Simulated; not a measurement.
# Mg3CdS4: further runs on a relaxed guess, part 2 of 3

Aim: for this structure of Mg3CdS4, locate the band edges and the effective masses and repeat the electronic structure at other levels of theory.

DFT PBE, scalar-relativistic, plane waves, PAW.

### 4 The same geometry with r2SCAN

The input, input.yaml:

```yaml
crystal:
  lattice:
    - [3.75228, 0.0, 0.0]
    - [0.0, 3.75228, 0.0]
    - [0.0, 0.0, 10.6323821]
  atoms:
    - { symbol: Mg, position: [0.0, 0.0, 0.745608] }
    - { symbol: Mg, position: [0.0, 0.0, 0.254392] }
    - { symbol: Mg, position: [0.5, 0.5, 0.5] }
    - { symbol: Cd, position: [0.5, 0.5, 0.0] }
    - { symbol: S, position: [0.0, 0.0, 0.0] }
    - { symbol: S, position: [0.5, 0.5, 0.256839] }
    - { symbol: S, position: [0.0, 0.0, 0.5] }
    - { symbol: S, position: [0.5, 0.5, 0.743161] }
basis:
  ecutwfc: 500
kpoints:
  mp_grid: { grid: [8, 8, 4] }
  band_path:
    path:
      - [[0.0, 0.0, 0.0], [0.0, 0.5, 0.0], [0.5, 0.5, 0.0], [0.0, 0.0, 0.0], [0.0, 0.0, 0.5], [0.0, 0.5, 0.5], [0.5, 0.5, 0.5], [0.0, 0.0, 0.5]]
      - [[0.0, 0.5, 0.0], [0.0, 0.5, 0.5]]
      - [[0.5, 0.5, 0.0], [0.5, 0.5, 0.5]]
    npoints: 14
hamiltonian:
  xc: r2scan
scf:
  occupations: { method: gaussian, width: 0.02 }
  n_extra_bands: 20
output:
  forces: true
  stress: true
  eigenvalues: true
  populations: true
  dos: { projected: true, de: 0.02, nscf_kmesh: { grid: [12, 12, 6] } }
  bader: true
  write_density: true
  write_potential: true
  elf: true
  volumetric_format: npy
```

On the command line:

```sh
> dft run input.yaml --threads 4 --pin off --max-ram 8192MiB --backend cpu --events-out ev --progress --plain --runs-dir out
```

Standard output:

```text
Warning: RAYON_NUM_THREADS=4 ignored (pool sized by the plan → 4); use --threads N
scf.n_extra_bands = 20 over 37 filled bands (N_el = 74.0): the run solves 57 bands
Engine: dft, aarch64-unknown-linux-gnu
Pseudopotentials: kind: paw
Pseudopotential: Mg, paw, valence charge 10, recommended cutoff 500 eV (meta_gga), Mg.paw
Pseudopotential: Cd, paw, valence charge 20, recommended cutoff 500 eV (meta_gga), Cd.paw
Pseudopotential: S, paw, valence charge 6, recommended cutoff 500 eV (meta_gga), S.paw
Functional definition: r2SCAN
  parameter k0 = 0.174
  parameter k1 = 0.065
  parameter a1 = 4.9479
  exchange = r2scan_x(k0 = k0, k1 = k1, a1 = a1)
  correlation = r2scan_c
Crystal: 8 atoms, lattice volume = 149.700 Å³
Basis set: ecut = 500 eV, 3791 PW (Γ), exchange–correlation on 120×120×320 points (64 copies of the dense FFT grid, shifted against one another)
Bands: 57, of which v1, the nominal top of the filled ones, is band 37 counted from 1 (36 counted from 0)
Symmetry: 16 space group operations
Space group: P4/mmm (ITA 123), of the structure as read, at distance tolerance 5.3e-5 Å
k-points: 45 of 256
Non-local potential: Mg, projectors of the file, l = 0: 3, l = 1: 2, l = 2: 1
Non-local potential: Cd, projectors of the file, l = 0: 3, l = 1: 2, l = 2: 2, l = 3: 1
Non-local potential: S, projectors of the file, l = 0: 2, l = 1: 2, l = 2: 2
PAW form: soft (Blöchl's): semilocal exchange-correlation on the pseudo side does not see the compensation charge
PAW frozen core: Mg, regenerated for the run's functional (the file was generated under x = pbe(κ = 0.804, μ = 0.2195149727645171), c = pbe(β = 0.06672455060314922))
PAW frozen core: Cd, regenerated for the run's functional (the file was generated under x = pbe(κ = 0.804, μ = 0.2195149727645171), c = pbe(β = 0.06672455060314922))
PAW frozen core: S, regenerated for the run's functional (the file was generated under x = pbe(κ = 0.804, μ = 0.2195149727645171), c = pbe(β = 0.06672455060314922))
PAW one-centre angular grid: Mg, 302 points (default); XC on 224 Gauss nodes
PAW one-centre angular grid: Cd, 590 points (default); XC on 160 Gauss nodes
PAW one-centre angular grid: S, 302 points (default); XC on 160 Gauss nodes
Initial density: superposition of atomic densities (neutral atoms: chi_scale 0, normalization atom), corrected by the library's trained network
Initial wavefunctions: pseudopotential atomic-orbital guess
Functional: x = r2scan, c = r2scan; τ floored in thin density (d = 2e-4 eV/Å³)
SCF iter   1: F=—  HF=-17681.893806 eV  |F-HF|=—  |Δ(HF+E_count)|=         —  Δρ=6.97e-3  dr2=4.53e-2  dr2_τ=3.69e-2  ethr=1.77e-3  ⟨swp⟩=6.4  Hψ=10832  notcnv=0  defer=211
preconditioner: auto → Resta (q_TF=auto, 2.426 Å⁻¹)  ε∞=3.0  [insulator: Δε(μ)=1.443 eV  Ē_g=13.780 eV  σ=0.020 eV  W_gap=1.00  n_scr=32 (ndim 8)  ℏωp=19.7 eV  f_vac=0.000  D(μ)=0.00/eV (n_scr^D=0)  ε∞_Penn≈3.0]
SCF iter   2: F=—  HF=-17682.026486 eV  |F-HF|=—  |Δ(HF+E_count)|=   1.33e-1  Δρ=3.78e-3  dr2=1.55e-2  dr2_τ=7.81e-4  ethr=6.12e-5  ⟨swp⟩=2.0  Hψ=4843  notcnv=0  defer=644
SCF iter   3: F=—  HF=-17682.027489 eV  |F-HF|=—  |Δ(HF+E_count)|=   1.00e-3  Δρ=9.45e-4  dr2=9.26e-4  dr2_τ=1.12e-4  ethr=2.09e-5  ⟨swp⟩=2.0  Hψ=2767  notcnv=0  defer=644
SCF iter   4: F=—  HF=-17682.027682 eV  |F-HF|=—  |Δ(HF+E_count)|=   1.93e-4  Δρ=1.89e-4  dr2=4.59e-5  dr2_τ=3.56e-6  ethr=1.25e-6  ⟨swp⟩=2.1  Hψ=3077  notcnv=0  defer=644
SCF iter   5: F=—  HF=-17682.027715 eV  |F-HF|=—  |Δ(HF+E_count)|=   3.32e-5  Δρ=3.70e-5  dr2=1.77e-6  dr2_τ=1.02e-7  ethr=6.20e-8  ⟨swp⟩=2.2  Hψ=2922  notcnv=0  defer=644
SCF iter   6: F=—  HF=-17682.027716 eV  |F-HF|=—  |Δ(HF+E_count)|=   8.22e-7  Δρ=1.25e-5  dr2=1.84e-7  dr2_τ=1.15e-8  ethr=2.39e-9  ⟨swp⟩=2.0  Hψ=3462  notcnv=0  defer=644
SCF iter   7: F=-17682.027716 eV  HF=-17682.027716 eV  |F-HF|=3.87e-9  |Δ(HF+E_count)|=   2.41e-8  Δρ=3.15e-6  dr2=1.01e-8  dr2_τ=4.51e-10  ethr=1.35e-10  ⟨swp⟩=16.3  Hψ=18969  notcnv=0
SCF 1 converged in 7 iterations: F = -17682.027716 eV  dr2 = 1.01e-8
NSCF: frozen V_eff on 129 k-points
NSCF: frozen V_eff on 112 k-points
SCF converged after 7 iterations
Free energy (F): -17682.027716 eV
Harris-Foulkes:  -17682.027716 eV  (|F-HF|=3.87e-9)
Internal energy: -17682.027716 eV  (E = F + TS)
E sigma→0 (E₀):  -17682.027716 eV
Fermi energy:    7.978575 eV
--- Per-component energies (eV) ---
  E_band       = -1549.319213
  E_kinetic    = 1164.911311
  E_local      = -9230.395116  (includes V_loc(G=0)·N_el)
  E_nonlocal   = 434.838250
  E_hartree    = 3751.791662
  E_xc         = -621.317209
  E_vxc        = -747.366611  (∫ρ·V_xc dr)
  E_paw        = -7435.994653  (= ΣΔE_a)
  E_vpaw       = -717.211455  (= ΣTr[D̂ρ^β])
  E_aug_tail   = 0.000005  (compensation charges beyond the density's cutoff)
  E_vtau       = 42.325464  (kinetic-family band-sum trace: ∫τ·v_τ [+ j·A + Jᵃ·Aᵃ] dr)
  E_ewald      = -5744.779504
  E_core_change = -1.082462  (= ΣΔE_core)
  E_smearing   = -0.000000  (= −TS)
  E_closure    = 0.000000  (closes the sum)
  Σ components = -17682.027716   (vs F -17682.027716, Δ=0.00e0)
--- Forces (eV/Å), atoms counted from 1 ---
  atom   1  Mg     0.00000000     0.00000000    -0.00881353
  atom   2  Mg     0.00000000     0.00000000     0.00881353
  atom   3  Mg     0.00000000    -0.00000000     0.00000000
  atom   4  Cd     0.00000000    -0.00000000     0.00000000
  atom   5  S      0.00000000     0.00000000     0.00000000
  atom   6  S      0.00000000     0.00000000    -0.02509706
  atom   7  S      0.00000000    -0.00000000     0.00000000
  atom   8  S      0.00000000     0.00000000     0.02509706
  max |Σ_I F_I| component: 2.56e-29 eV/Å
--- Stress (GPa, compression-positive) ---
       -1.297296       0.000000       0.000000
        0.000000      -1.297296       0.000000
        0.000000       0.000000      -1.296686
  P = ⅓ Tr σ = -1.2971 GPa (-12.971 kbar)
--- Band table (eV; the first three rows and the last of 45) ---
  k-point 0: bands = ["-97.2689", "-71.0053", "-71.0052", "-70.7931", "-57.4436", "-57.4399", "-57.4399", "-36.1050", "-36.1049", "-36.1025", "-36.1025", "-36.1025", "-36.1025", "-35.8952", "-35.8952", "-35.8872", "-6.2928", "-5.7284", "-5.5008", "-4.7830", "-0.9514", "-0.7825", "-0.6822", "-0.6822", "-0.5945", "2.6696", "4.2365", "4.4835", "5.0118", "5.0118", "5.6347", "5.6347", "5.8330", "5.8330", "6.6245", "6.6609", "6.6609", "9.1004", "10.5630", "11.9957", "12.0226", "12.1349", "12.9493", "13.8710", "15.1593", "15.2838", "15.5855", "15.5855", "15.9092", "17.2116", "17.2116", "17.6024", "17.6024", "17.6739", "18.0912", "18.4057", "19.1640"]
  k-point 1: bands = ["-97.2689", "-71.0053", "-71.0052", "-70.7931", "-57.4436", "-57.4399", "-57.4399", "-36.1050", "-36.1049", "-36.1025", "-36.1025", "-36.1025", "-36.1025", "-35.8952", "-35.8952", "-35.8872", "-6.2534", "-5.8719", "-5.3729", "-4.8032", "-0.9514", "-0.7825", "-0.6822", "-0.6822", "-0.6130", "2.8034", "3.7541", "5.0322", "5.0561", "5.0561", "5.4492", "5.4492", "6.0267", "6.0267", "6.3414", "6.6070", "6.6070", "9.2494", "10.7779", "11.3549", "12.0256", "12.4685", "12.8109", "14.1176", "14.8708", "15.6622", "15.6797", "15.6797", "16.2402", "16.7221", "16.7221", "17.3232", "17.6843", "18.2377", "18.2377", "18.3677", "18.7741"]
  k-point 2: bands = ["-97.2689", "-71.0053", "-71.0052", "-70.7931", "-57.4436", "-57.4399", "-57.4399", "-36.1050", "-36.1050", "-36.1025", "-36.1025", "-36.1025", "-36.1025", "-35.8952", "-35.8952", "-35.8872", "-6.1886", "-5.9976", "-5.2838", "-4.8277", "-0.9514", "-0.7825", "-0.6822", "-0.6822", "-0.6312", "3.0475", "3.3713", "5.1370", "5.1370", "5.2954", "5.2954", "5.6643", "5.7758", "6.1762", "6.1762", "6.5291", "6.5291", "9.4307", "10.6785", "11.5647", "12.0543", "12.0615", "12.6941", "14.4026", "15.3614", "15.6797", "15.8265", "15.8265", "15.9141", "16.3938", "16.3938", "17.2847", "17.6955", "18.1343", "18.3313", "18.9779", "18.9779"]
  k-point 44: bands = ["-97.2688", "-71.0051", "-71.0051", "-70.7929", "-57.4434", "-57.4412", "-57.4412", "-36.1047", "-36.1047", "-36.1047", "-36.1047", "-36.1046", "-36.1046", "-35.8974", "-35.8974", "-35.8868", "-5.3611", "-4.7274", "-4.6467", "-4.5521", "-0.8015", "-0.8015", "-0.6975", "-0.5098", "0.1916", "2.8437", "2.8437", "2.9968", "2.9968", "4.3385", "4.3385", "4.6314", "4.6839", "4.7150", "4.7693", "4.7728", "4.7728", "9.3069", "10.9580", "10.9683", "11.2028", "12.8161", "12.8161", "13.4293", "13.4293", "16.7658", "17.2150", "17.2523", "17.5205", "17.5205", "18.0444", "18.0453", "18.0453", "20.6201", "20.6201", "21.0348", "21.0348"]
--- Löwdin populations: 8 sites ---
  site symbol       q [e]
     0     Mg      8.5307
     1     Mg      8.5307
     2     Mg      8.5295
     3     Cd     18.6684
     4      S      7.2027
     5      S      7.3062
     6      S      7.3369
     7      S      7.3062
  spilling = 0.007956 (of n_electrons = 74.000000)
--- Bader charges: 8 sites ---
  site symbol  charge [e]  shift [e]
     0     Mg      1.7123     0.0007
     1     Mg      1.7123     0.0007
     2     Mg      1.7100     0.0009
     3     Cd      1.0290     0.0021
     4      S     -1.2402     0.0015
     5      S     -1.6075     0.0005
     6      S     -1.7084     0.0008
     7      S     -1.6075     0.0005
  estimated error of the sums over rays = 3.3e-4 e
```

Wall time 49 s (4 threads of Arm Neoverse V2, shared host); peak memory 1.3 GiB.

By site:

```tsv
atom	Löwdin electrons	Bader charge (e)	Bader volume (Å³)
Mg1	8.53	+1.71	5.9
Mg2	8.53	+1.71	5.9
Mg3	8.53	+1.71	5.8
Cd4	18.67	+1.03	15.7
S5	7.20	-1.24	25.7
S6	7.31	-1.61	30.0
S7	7.34	-1.71	30.7
S8	7.31	-1.61	30.0
```

The Löwdin counts miss 0.59 of the 74 electrons, which the atomic orbitals do not span, so they are no charges.

bands.tsv at the labelled points (eV, zero at the valence-band top; the bands nearest the gap):

```
point  band 34  band 35  band 36  band 37  band 38  band 39  band 40  band 41
    Γ    -1.37    -0.58    -0.54    -0.54     1.90     3.36     4.79     4.82
    X    -1.02    -1.00    -0.52     0.00     4.42     4.49     5.55     5.59
    M    -2.17    -2.15    -2.14    -2.14     1.56     2.81     4.98     4.98
    Γ    -1.37    -0.58    -0.54    -0.54     1.90     3.36     4.79     4.82
    Z    -1.02    -1.02    -0.67    -0.67     2.23     3.48     4.36     4.85
    R    -1.10    -1.04    -1.00     0.00     4.96     5.20     5.38     5.48
    A    -2.49    -2.43    -2.43    -2.43     2.11     3.76     3.77     4.00
    Z    -1.02    -1.02    -0.67    -0.67     2.23     3.48     4.36     4.85
    X    -1.02    -1.00    -0.52     0.00     4.42     4.49     5.55     5.59
    R    -1.10    -1.04    -1.00     0.00     4.96     5.20     5.38     5.48
    M    -2.17    -2.15    -2.14    -2.14     1.56     2.81     4.98     4.98
    A    -2.49    -2.43    -2.43    -2.43     2.11     3.76     3.77     4.00
```

Highest filled and lowest empty level along the path:

```
distance (1/Å)  highest filled (eV)  lowest empty (eV)
          0.00                -0.54               1.90
          0.24                -0.53               2.62
          0.48                -0.45               3.77
          0.72                -0.08               4.49
          0.96                -0.26               4.65
          1.20                -1.04               3.63
          1.44                -1.98               2.15
          1.67                -2.14               1.56
          2.01                -1.38               2.66
          2.35                -0.53               4.46
          2.69                -0.64               2.34
          2.90                -0.54               1.91
          2.99                -0.58               2.01
          3.07                -0.64               2.16
          3.15                -0.67               2.23
          3.39                -0.56               2.85
          3.63                -0.54               3.95
          3.87                -0.08               4.80
          4.11                -0.24               5.15
          4.35                -1.27               3.51
          4.59                -1.83               2.38
          4.83                -2.43               2.11
          5.17                -1.45               2.81
          5.51                -0.51               4.60
          5.84                -0.58               2.60
          6.03                 0.00               4.42
          6.12                 0.00               4.53
          6.20                 0.00               4.75
          6.29                 0.00               4.95
          6.35                -2.15               1.58
          6.43                -2.22               1.74
          6.52                -2.33               1.98
          6.60                -2.43               2.11
```

States per cell in windows of 1 eV, from dos.tsv and pdos.tsv (zero at the valence-band top):

```csv
from,to,total,Mg 3s,Cd 4d,S 3p
-8,-7,5.57,0.01,5.30,0.14
-7,-6,0.00,0.00,0.00,0.00
-6,-5,0.29,0.02,0.01,0.19
-5,-4,4.47,0.45,0.09,3.50
-4,-3,3.65,0.30,0.05,3.01
-3,-2,5.13,0.15,0.05,4.65
-2,-1,7.44,0.05,0.07,7.05
-1,0,3.02,0.00,0.08,2.86
0,1,0.00,0.00,0.00,0.00
1,2,0.04,0.01,0.00,0.00
2,3,0.45,0.06,0.00,0.07
3,4,0.95,0.31,0.00,0.14
4,5,2.95,0.97,0.00,0.37
5,6,4.44,1.08,0.00,0.35
6,7,5.18,0.37,0.00,0.23
```

A further 44 or so states lie below the table's range.

Density in a lattice plane of the grid's cell (edges 3.75 and 10.63 Å, at 0.500 of the third edge), which holds Mg and Cd and S.

Ten even steps from ' ' (0.03 e/Å³) to '@' (27.39 e/Å³):
```
      ..::..    
                
                
                
                
                
                
                
        ..      
      ::@@::    
        ..      
                
                
                
                
                
                
                
      ..::..    
      --%%--    
```
Columns run along the first of these edges and rows up along the second, over one cell in 8 and 20 even steps from the bottom left corner. Atoms in the plane (fractional): Mg at (0.50, 0.50), Cd at (0.50, 0.00), S at (0.50, 0.26), S at (0.50, 0.74).

ELF in the same plane.

Ten even steps from ' ' (0.02) to '@' (0.89):
```
    ..==**==..  
      ......    
    ==**##**==  
  ==%%@@%%@@%%==
  **@@**  **@@**
  ==@@%%**%%@@==
  ..**@@@@@@**..
    ..::::::..  
      ..--..    
      ==::==    
      ..--..    
    ..::::::..  
  ..**@@@@@@**..
  ==@@%%**%%@@==
  **@@**  **@@**
  ==%%@@%%@@%%==
    ==**##**==  
      ......    
    ..==**==..  
    ::**@@**::  
```
Columns run along the first of these edges and rows up along the second, over one cell in 8 and 20 even steps from the bottom left corner. Atoms in the plane (fractional): Mg at (0.50, 0.50), Cd at (0.50, 0.00), S at (0.50, 0.26), S at (0.50, 0.74).

Both are smooth fields of the valence electrons: close to the nuclei they are not physical.

The highest ELF values outside the cores: 0.89 on the S–Mg line, 1.0 Å from S; 0.88 in the shell around S, 0.8 Å from S.

[end of part 2 of 3]
